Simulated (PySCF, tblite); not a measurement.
# C₃H₁₂F₄O₃S, a solvent cluster: infrared bands, interaction energy, NMR shifts and electronic excitations, part 3 of 4

tblite 0.8.0 and PySCF 2.14.0. Atoms count from 0, parts from 1. Earlier steps stand in the parts before.

## 5. Shielding tensors: PBE0/pcSseg-1

The job: settings as JSON, then the geometry in Å.

```
{"job": {"kind": "nmr", "xc": "PBE0", "basis": "pcSseg-1"}, "charge": 0, "multiplicity": 1, "parts": [{"atoms": "0-4", "charge": 0, "multiplicity": 1}, {"atoms": "5-10", "charge": 0, "multiplicity": 1}, {"atoms": "11-16", "charge": 0, "multiplicity": 1}, {"atoms": "17-22", "charge": 0, "multiplicity": 1}]}
F     -1.258705    -0.789305    -0.852346
S     -0.097265     0.150396    -1.797536
F      1.025662    -0.116650    -0.592187
F     -0.654054     1.538665    -1.032771
F      1.060674     1.078901    -2.677272
C     -1.795153     1.895280    -3.745599
O     -1.958216     0.653002    -3.069249
H     -1.045424     1.729877    -4.515384
H     -1.439709     2.667642    -3.063272
H     -2.735306     2.205656    -4.207582
H     -2.566628     0.775876    -2.329383
C      2.099786    -1.775351    -2.817479
O      0.705970    -1.741033    -2.533127
H      2.284281    -1.032090    -3.589842
H      2.386589    -2.764715    -3.179763
H      2.682327    -1.518868    -1.931803
H      0.514531    -2.396128    -1.803812
C      0.993948    -3.131348     0.628719
O      0.046571    -3.216312    -0.422594
H      1.825122    -3.780478     0.357219
H      0.561709    -3.483598     1.568170
H      1.351656    -2.108831     0.756088
H     -0.668796    -2.591569    -0.235894
```

With the program's defaults for keys left out, this is: GIAO PBE0/pcSseg-1 NMR shielding, non-relativistic, gas phase.

Standard output:

```text
coarse grid: 19928 points
cycle   1  E = -1143.2217942755  dE =  1.018e+00  |g| = 1.379e+00  |ddm| = 4.046e+00
cycle   2  E = -1142.6975958976  dE =  5.242e-01  |g| = 2.256e+00  |ddm| = 2.316e+00
cycle   3  E = -1143.5489886864  dE = -8.514e-01  |g| = 1.556e-01  |ddm| = 1.469e+00
cycle   4  E = -1143.5519734343  dE = -2.985e-03  |g| = 9.909e-02  |ddm| = 1.683e-01
cycle   5  E = -1143.5534098715  dE = -1.436e-03  |g| = 2.303e-02  |ddm| = 6.063e-02
cycle   6  E = -1143.5534988411  dE = -8.897e-05  |g| = 8.047e-03  |ddm| = 2.109e-02
cycle   7  E = -1143.5535088514  dE = -1.001e-05  |g| = 2.608e-03  |ddm| = 6.429e-03
cycle   8  E = -1143.5535098526  dE = -1.001e-06  |g| = 6.260e-04  |ddm| = 1.826e-03
final grid: 189880 points
cycle   9  E = -1143.6705204449  dE = -6.278e-05  |g| = 1.402e-02  |ddm| = 2.683e-02
cycle  10  E = -1143.6704869876  dE =  3.346e-05  |g| = 1.978e-02  |ddm| = 1.725e-02
cycle  11  E = -1143.6705559473  dE = -6.896e-05  |g| = 2.227e-03  |ddm| = 1.107e-02
cycle  12  E = -1143.6705569051  dE = -9.578e-07  |g| = 3.535e-04  |ddm| = 1.695e-03
cycle  13  E = -1143.6705569169  dE = -1.177e-08  |g| = 2.343e-04  |ddm| = 3.593e-04
cycle  14  E = -1143.6705569259  dE = -9.014e-09  |g| = 4.325e-05  |ddm| = 1.632e-04
cycle  15  E = -1143.6705569261  dE = -2.206e-10  |g| = 2.240e-05  |ddm| = 3.521e-05
converged SCF energy = -1143.6705569261

GIAO shielding tensors (ppm)
atom      isotropic    diamagn.    paramagn.     s11        s22        s33       span
  0 F      157.462     483.523    -326.061     33.105     86.894    352.387    319.282
  1 S       26.908    1042.448   -1015.540    -41.229     31.014     90.939    132.168
  2 F      109.739     481.405    -371.666    -21.466     12.234    338.449    359.916
  3 F      111.349     480.259    -368.910     -8.006     -2.497    344.549    352.555
  4 F      106.308     482.279    -375.972    -39.672     48.162    310.433    350.105
  5 C      134.175     241.336    -107.161    106.673    112.782    183.069     76.395
  6 O      275.331     400.926    -125.595    201.543    287.704    336.746    135.203
  7 H       28.011      27.830       0.182     24.185     26.444     33.405      9.220
  8 H       27.782      29.511      -1.729     23.467     27.125     32.754      9.287
  9 H       27.927      24.506       3.421     23.377     25.603     34.801     11.424
 10 H       30.687      34.453      -3.766     23.417     28.833     39.810     16.393
 11 C      136.293     242.867    -106.573    108.252    117.343    183.285     75.032
 12 O      258.262     402.341    -144.079    177.472    267.393    329.920    152.448
 13 H       27.838      28.631      -0.793     23.621     26.636     33.256      9.635
 14 H       28.024      26.047       1.977     23.855     25.363     34.853     10.998
 15 H       28.119      31.134      -3.015     24.400     26.734     33.223      8.823
 16 H       23.643      31.591      -7.948     10.843     15.996     44.089     33.246
 17 C      134.549     247.644    -113.095    106.331    113.487    183.829     77.498
 18 O      316.877     393.837     -76.960    252.921    317.712    379.997    127.075
 19 H       28.193      29.103      -0.910     24.958     25.591     34.031      9.072
 20 H       27.954      29.621      -1.667     23.708     25.388     34.767     11.058
 21 H       27.691      34.106      -6.415     22.633     28.904     31.535      8.902
 22 H       29.477      35.403      -5.926     22.137     23.295     42.998     20.862

== part 1 alone, relaxed ==
coarse grid: 5968 points
cycle   1  E = -796.6424626571  dE =  8.173e-01  |g| = 1.103e+00  |ddm| = 2.281e+00
cycle   2  E = -796.1654775794  dE =  4.770e-01  |g| = 2.059e+00  |ddm| = 1.869e+00
cycle   3  E = -796.8584160332  dE = -6.929e-01  |g| = 1.495e-01  |ddm| = 1.177e+00
cycle   4  E = -796.8602183178  dE = -1.802e-03  |g| = 1.087e-01  |ddm| = 1.281e-01
cycle   5  E = -796.8619259929  dE = -1.708e-03  |g| = 1.153e-02  |ddm| = 5.461e-02
cycle   6  E = -796.8619459933  dE = -2.000e-05  |g| = 1.854e-03  |ddm| = 6.651e-03
cycle   7  E = -796.8619467864  dE = -7.931e-07  |g| = 4.322e-04  |ddm| = 2.421e-03
final grid: 58168 points
cycle   8  E = -796.9161432250  dE = -2.190e-05  |g| = 2.562e-03  |ddm| = 1.137e-02
cycle   9  E = -796.9161421338  dE =  1.091e-06  |g| = 3.613e-03  |ddm| = 3.665e-03
cycle  10  E = -796.9161442501  dE = -2.116e-06  |g| = 4.416e-04  |ddm| = 2.214e-03
cycle  11  E = -796.9161442751  dE = -2.499e-08  |g| = 1.073e-04  |ddm| = 2.898e-04
cycle  12  E = -796.9161442763  dE = -1.195e-09  |g| = 7.807e-05  |ddm| = 1.012e-04
cycle  13  E = -796.9161442772  dE = -8.981e-10  |g| = 3.645e-06  |ddm| = 3.589e-05
converged SCF energy = -796.9161442772

GIAO shielding tensors (ppm)
atom      isotropic    diamagn.    paramagn.     s11        s22        s33       span
  0 F       40.817     477.291    -436.474   -154.950     28.981    248.421    403.371
  1 S      -63.067    1038.418   -1101.485   -307.889     14.504    104.184    412.073
  2 F       85.916     472.642    -386.726    -67.688     16.724    308.712    376.400
  3 F       85.856     472.643    -386.787    -67.811     16.710    308.668    376.479
  4 F       40.852     477.291    -436.439   -154.884     29.030    248.411    403.295

== part 2 alone, relaxed ==
coarse grid: 4656 points
cycle   1  E = -115.4927341178  dE =  7.729e-02  |g| = 5.774e-01  |ddm| = 1.847e+00
cycle   2  E = -115.4433446793  dE =  4.939e-02  |g| = 7.918e-01  |ddm| = 8.376e-01
cycle   3  E = -115.5526970571  dE = -1.094e-01  |g| = 4.170e-02  |ddm| = 5.007e-01
cycle   4  E = -115.5529800764  dE = -2.830e-04  |g| = 1.662e-02  |ddm| = 3.013e-02
cycle   5  E = -115.5530417479  dE = -6.167e-05  |g| = 3.727e-03  |ddm| = 1.239e-02
cycle   6  E = -115.5530447170  dE = -2.969e-06  |g| = 2.015e-04  |ddm| = 2.294e-03
final grid: 43904 points
cycle   7  E = -115.5748144101  dE = -1.031e-05  |g| = 7.161e-03  |ddm| = 1.069e-02
cycle   8  E = -115.5748078655  dE =  6.545e-06  |g| = 9.394e-03  |ddm| = 8.118e-03
cycle   9  E = -115.5748241781  dE = -1.631e-05  |g| = 6.462e-04  |ddm| = 4.686e-03
cycle  10  E = -115.5748242608  dE = -8.270e-08  |g| = 7.627e-05  |ddm| = 4.603e-04
cycle  11  E = -115.5748242620  dE = -1.219e-09  |g| = 9.072e-06  |ddm| = 5.164e-05
cycle  12  E = -115.5748242621  dE = -1.558e-11  |g| = 1.550e-06  |ddm| = 8.064e-06
converged SCF energy = -115.5748242621

GIAO shielding tensors (ppm)
atom      isotropic    diamagn.    paramagn.     s11        s22        s33       span
  0 C      132.494     243.782    -111.288    103.437    111.708    182.337     78.900
  1 O      331.701     386.792     -55.091    284.660    310.270    400.174    115.514
  2 H       27.962      28.688      -0.727     24.810     25.914     33.162      8.352
  3 H       27.908      29.277      -1.369     23.983     26.107     33.633      9.650
  4 H       27.908      29.276      -1.368     23.987     26.105     33.631      9.644
  5 H       32.031      31.545       0.487     22.710     29.239     44.145     21.434
```

Run time: 88 s. Hardware: 1 thread of Intel Xeon Platinum 8488C, shared host; peak memory 1.3 GiB.

The references, computed at this level on geometries of the same kind, shield at (ppm): $^{1}$H TMS 31.72, $^{13}$C TMS 186.9, $^{19}$F CFCl3 170.9, $^{17}$O H2O 336.1, $^{33}$S CS2 504. Their shielding less the atom's gives the shift. The references are single molecules in the gas phase, so shifts against H2O, NH3, PH3, H3PO4 or CFCl3 are not on the usual liquid scales and can be off by tens of ppm.

```tsv
atoms	environment	σ (ppm)	δ (ppm)
C5	carbon bonded to O, 3 H	134.2	52.8
C17	carbon bonded to O, 3 H	134.5	52.4
C11	carbon bonded to O, 3 H	136.3	50.6
H16	hydrogen on an oxygen bonded to C	23.64	8.07
H21	hydrogen on a carbon bonded to O	27.69	4.03
H8	hydrogen on a carbon bonded to O	27.78	3.93
H13	hydrogen on a carbon bonded to O	27.84	3.88
H9	hydrogen on a carbon bonded to O	27.93	3.79
H20	hydrogen on a carbon bonded to O	27.95	3.76
H7	hydrogen on a carbon bonded to O	28.01	3.71
H14	hydrogen on a carbon bonded to O	28.02	3.69
H15	hydrogen on a carbon bonded to O	28.12	3.60
H19	hydrogen on a carbon bonded to O	28.19	3.52
H22	hydrogen on an oxygen bonded to C	29.48	2.24
H10	hydrogen on an oxygen bonded to C	30.69	1.03
F4	fluorine bonded to S	106.3	64.6
F2	fluorine bonded to S	109.7	61.2
F3	fluorine bonded to S	111.3	59.6
F0	fluorine bonded to S	157.5	13.5
S1	sulfur bonded to 4 F	27	477
O12	oxygen bonded to C, H	258.3	77.8
O6	oxygen bonded to C, H	275.3	60.7
O18	oxygen bonded to C, H	316.9	19.2
```

The run also stored atomic charges by several schemes (e):

```tsv
atoms	Mulliken	IAO	Hirshfeld	ESP fit
F0	-0.51	-0.55	-0.24	-0.45
S1	1.56	1.71	0.59	1.04
F2	-0.38	-0.43	-0.12	-0.21
F3	-0.40	-0.44	-0.15	-0.24
F4	-0.45	-0.52	-0.22	-0.35
C5	-0.06	-0.22	-0.04	-0.02
O6	-0.48	-0.50	-0.18	-0.59
C11	-0.05	-0.22	-0.05	-0.08
O12	-0.54	-0.51	-0.17	-0.53
C17	-0.07	-0.21	-0.04	0.12
O18	-0.51	-0.52	-0.18	-0.61
```

Mayer bond orders: F0–S1 0.62, S1–F2 0.82, S1–F3 0.80, S1–F4 0.73, C5–O6 0.90, C11–O12 0.89, C17–O18 0.91.

What binding changes (parts relaxed alone, same level, their own basis):

```tsv
atom	σ alone (ppm)	σ in the cluster	shift on binding (ppm)
F0	40.82	157.46	-116.64
S1	-63.07	26.91	-89.97
O12	331.70	258.26	+73.44
F4	40.85	106.31	-65.46
O6	331.70	275.33	+56.37
H16	32.03	23.64	+8.39
H22	32.03	29.48	+2.55
H10	32.03	30.69	+1.34
H19	27.96	28.19	-0.23
```

## 6. Excited states and response: PBE0/def2-SVP

Settings changed since step 5:

```diff
@@ -1,2 +1,2 @@
-{"job": {"kind": "nmr", "xc": "PBE0", "basis": "pcSseg-1"}, "charge": 0, "multiplicity": 1, "parts": [{"atoms": "0-4", "charge": 0, "multiplicity": 1}, {"atoms": "5-10", "charge": 0, "multiplicity": 1}, {"atoms": "11-16", "charge": 0, "multiplicity": 1}, {"atoms": "17-22", "charge": 0, "multiplicity": 1}]}
+{"job": {"kind": "uv", "xc": "PBE0", "basis": "def2-SVP", "nstates": 6, "ntriplets": 2, "ip": false}, "charge": 0, "multiplicity": 1, "parts": [{"atoms": "0-4", "charge": 0, "multiplicity": 1}, {"atoms": "5-10", "charge": 0, "multiplicity": 1}, {"atoms": "11-16", "charge": 0, "multiplicity": 1}, {"atoms": "17-22", "charge": 0, "multiplicity": 1}]}
 F     -1.258705    -0.789305    -0.852346
```

With the program's defaults for keys left out, this is: TDDFT PBE0/def2-SVP, vertical, gas phase, core orbitals frozen in the response.

Standard output:

```text
coarse grid: 19928 points
cycle   1  E = -1142.5445424024  dE =  9.858e-01  |g| = 1.377e+00  |ddm| = 4.601e+00
cycle   2  E = -1142.0159731196  dE =  5.286e-01  |g| = 2.207e+00  |ddm| = 2.715e+00
cycle   3  E = -1142.8923941931  dE = -8.764e-01  |g| = 1.556e-01  |ddm| = 1.710e+00
cycle   4  E = -1142.8957235933  dE = -3.329e-03  |g| = 9.511e-02  |ddm| = 1.987e-01
cycle   5  E = -1142.8972032605  dE = -1.480e-03  |g| = 2.172e-02  |ddm| = 7.634e-02
cycle   6  E = -1142.8972878918  dE = -8.463e-05  |g| = 8.153e-03  |ddm| = 2.449e-02
cycle   7  E = -1142.8972993505  dE = -1.146e-05  |g| = 2.062e-03  |ddm| = 7.619e-03
cycle   8  E = -1142.8973000632  dE = -7.127e-07  |g| = 4.777e-04  |ddm| = 1.817e-03
final grid: 189880 points
cycle   9  E = -1143.0418884552  dE = -4.972e-05  |g| = 1.248e-02  |ddm| = 3.166e-02
cycle  10  E = -1143.0418641098  dE =  2.435e-05  |g| = 1.701e-02  |ddm| = 1.975e-02
cycle  11  E = -1143.0419198680  dE = -5.576e-05  |g| = 1.836e-03  |ddm| = 1.200e-02
cycle  12  E = -1143.0419205697  dE = -7.017e-07  |g| = 3.009e-04  |ddm| = 1.799e-03
cycle  13  E = -1143.0419205803  dE = -1.058e-08  |g| = 1.807e-04  |ddm| = 3.630e-04
cycle  14  E = -1143.0419205862  dE = -5.909e-09  |g| = 3.108e-05  |ddm| = 1.545e-04
cycle  15  E = -1143.0419205863  dE = -1.310e-10  |g| = 1.737e-05  |ddm| = 3.436e-05
converged SCF energy = -1143.0419205863

Static polarisability (au): isotropic 79.071, principal 61.121 76.774 99.319

Singlet excitations
state   eV       nm        f      main configurations
  1   5.8174    213.1   0.23634   H->L 0.90
  2   6.2030    199.9   0.08991   H->L+1 0.89
  3   6.7658    183.3   0.01285   H-1->L 0.93
  4   7.2609    170.8   0.03158   H-2->L 0.74, H-3->L 0.14
  5   7.3880    167.8   0.04898   H-3->L 0.73, H-2->L 0.15
  6   7.4721    165.9   0.00401   H-1->L+1 0.80, H-2->L+1 0.13

Triplet excitations (Tamm-Dancoff, eV): 4.1886 5.1484

== part 1 alone, relaxed ==
coarse grid: 5968 points
cycle   1  E = -796.1750923573  dE =  8.180e-01  |g| = 1.146e+00  |ddm| = 2.585e+00
cycle   2  E = -795.6344692844  dE =  5.406e-01  |g| = 2.113e+00  |ddm| = 2.256e+00
cycle   3  E = -796.4218385243  dE = -7.874e-01  |g| = 1.622e-01  |ddm| = 1.462e+00
cycle   4  E = -796.4243242992  dE = -2.486e-03  |g| = 1.111e-01  |ddm| = 1.751e-01
cycle   5  E = -796.4263560164  dE = -2.032e-03  |g| = 7.925e-03  |ddm| = 7.256e-02
cycle   6  E = -796.4263687916  dE = -1.278e-05  |g| = 1.061e-03  |ddm| = 6.563e-03
cycle   7  E = -796.4263691429  dE = -3.514e-07  |g| = 3.776e-04  |ddm| = 2.240e-03
final grid: 58168 points
cycle   8  E = -796.5100292255  dE = -9.519e-06  |g| = 1.986e-03  |ddm| = 1.349e-02
cycle   9  E = -796.5100291519  dE =  7.363e-08  |g| = 2.099e-03  |ddm| = 3.338e-03
cycle  10  E = -796.5100299481  dE = -7.962e-07  |g| = 6.284e-04  |ddm| = 1.996e-03
cycle  11  E = -796.5100300107  dE = -6.264e-08  |g| = 5.612e-05  |ddm| = 4.221e-04
cycle  12  E = -796.5100300109  dE = -1.903e-10  |g| = 5.684e-05  |ddm| = 8.498e-05
cycle  13  E = -796.5100300115  dE = -5.498e-10  |g| = 3.155e-06  |ddm| = 3.911e-05
converged SCF energy = -796.5100300115

Static polarisability (au): isotropic 21.195, principal 15.712 20.753 27.120

Singlet excitations
state   eV       nm        f      main configurations
  1   5.9360    208.9   0.03419   H->L 0.98
  2   7.2877    170.1   0.02380   H->L+1 0.98
  3   7.3050    169.7   0.00000   H-2->L 1.00
  4   7.4319    166.8   0.01298   H-1->L 0.95
  5   7.8495    158.0   0.00062   H-4->L 0.99
  6   8.0217    154.6   0.00036   H-3->L 0.91

Triplet excitations (Tamm-Dancoff, eV): 4.2853 6.6371

== part 2 alone, relaxed ==
coarse grid: 4656 points
cycle   1  E = -115.4147812855  dE =  6.756e-02  |g| = 5.715e-01  |ddm| = 2.151e+00
cycle   2  E = -115.3671347276  dE =  4.765e-02  |g| = 7.683e-01  |ddm| = 1.016e+00
cycle   3  E = -115.4765060985  dE = -1.094e-01  |g| = 4.010e-02  |ddm| = 6.060e-01
cycle   4  E = -115.4767860299  dE = -2.799e-04  |g| = 1.595e-02  |ddm| = 3.705e-02
cycle   5  E = -115.4768461313  dE = -6.010e-05  |g| = 3.534e-03  |ddm| = 1.534e-02
cycle   6  E = -115.4768489143  dE = -2.783e-06  |g| = 1.854e-04  |ddm| = 2.734e-03
final grid: 43904 points
cycle   7  E = -115.4981337224  dE = -9.949e-06  |g| = 6.531e-03  |ddm| = 1.346e-02
cycle   8  E = -115.4981284539  dE =  5.268e-06  |g| = 8.415e-03  |ddm| = 9.909e-03
cycle   9  E = -115.4981426632  dE = -1.421e-05  |g| = 5.705e-04  |ddm| = 5.595e-03
cycle  10  E = -115.4981427328  dE = -6.955e-08  |g| = 7.217e-05  |ddm| = 5.235e-04
cycle  11  E = -115.4981427338  dE = -1.034e-09  |g| = 8.581e-06  |ddm| = 5.338e-05
cycle  12  E = -115.4981427338  dE = -1.546e-11  |g| = 1.081e-06  |ddm| = 9.144e-06
converged SCF energy = -115.4981427338

Static polarisability (au): isotropic 15.678, principal 14.264 15.289 17.482

Singlet excitations
state   eV       nm        f      main configurations
  1   7.5034    165.2   0.00150   H->L 0.97
  2   9.0256    137.4   0.05437   H->L+1 0.97
  3   9.3311    132.9   0.00341   H-1->L 0.98
  4   9.9820    124.2   0.02362   H->L+2 0.97
  5  10.2693    120.7   0.06278   H->L+3 0.94
  6  10.7666    115.2   0.14922   H-1->L+1 0.94

Triplet excitations (Tamm-Dancoff, eV): 7.0083 8.5587
```

It took 81 s on 1 thread of Intel Xeon Platinum 8488C, shared host; peak memory 1 GiB.

Frontier orbitals and where they lie:

```tsv
orbital	eV	atoms
HOMO−3	-9.06	O6 33 %, O12 13 %, C5 7 %
HOMO−2	-8.78	O12 35 %, O6 21 %, C11 6 %
HOMO−1	-8.28	O18 55 %, O12 14 %, C17 8 %
HOMO	-7.14	S1 24 %, O12 18 %, O6 18 %
LUMO	-0.39	S1 59 %, F2 14 %, O12 6 %
LUMO+1	0.28	S1 55 %, F3 19 %, F2 11 %
LUMO+2	1.38	S1 51 %, F4 17 %, F0 14 %
```

With each of the 6 states as a Gaussian band of 0.4 eV half-width at 1/e, the curve within the window shown has maxima at 211 nm (ε 11,000), 170 nm (ε 3,400) L/(mol cm). Beyond the last state computed it falls off for lack of states. The curve at chosen wavelengths:

nm, ε (L/mol/cm) and a bar:
```
      160       1132 
      163       2074 ###
      166       2959 ######
      169       3387 #######
      172       3215 ######
      176       2422 ####
      179       1841 ##
      182       1531 #
      185       1591 ##
      188       2055 ###
      191       2923 ######
      194       4153 #########
      197       5656 ##############
      201       7845 ####################
      204       9377 #########################
      207      10561 ############################
      210      11182 ##############################
      213      11109 ##############################
      216      10348 ############################
      219       9043 ########################
      222       7427 ###################
      226       5212 ############
      229       3746 ########
      232       2557 ####
      235       1664 ##
      238       1036
```

Further results of this job:

```tsv
property	computed
dipole moment (D)	0.61
polarisability (Å³)	11.72
HOMO–LUMO gap (eV)	6.75
−ε(HOMO) (eV)	7.14
```

What binding changes (parts relaxed alone, same level, their own basis):

```tsv
part	S1 alone (eV)	f	α alone (Å³)
1	5.94	0.034	3.14
2	7.50	0.002	2.32
3	7.50	0.002	2.32
4	7.50	0.002	2.32
```

(Part 3 of 4 ends here.)
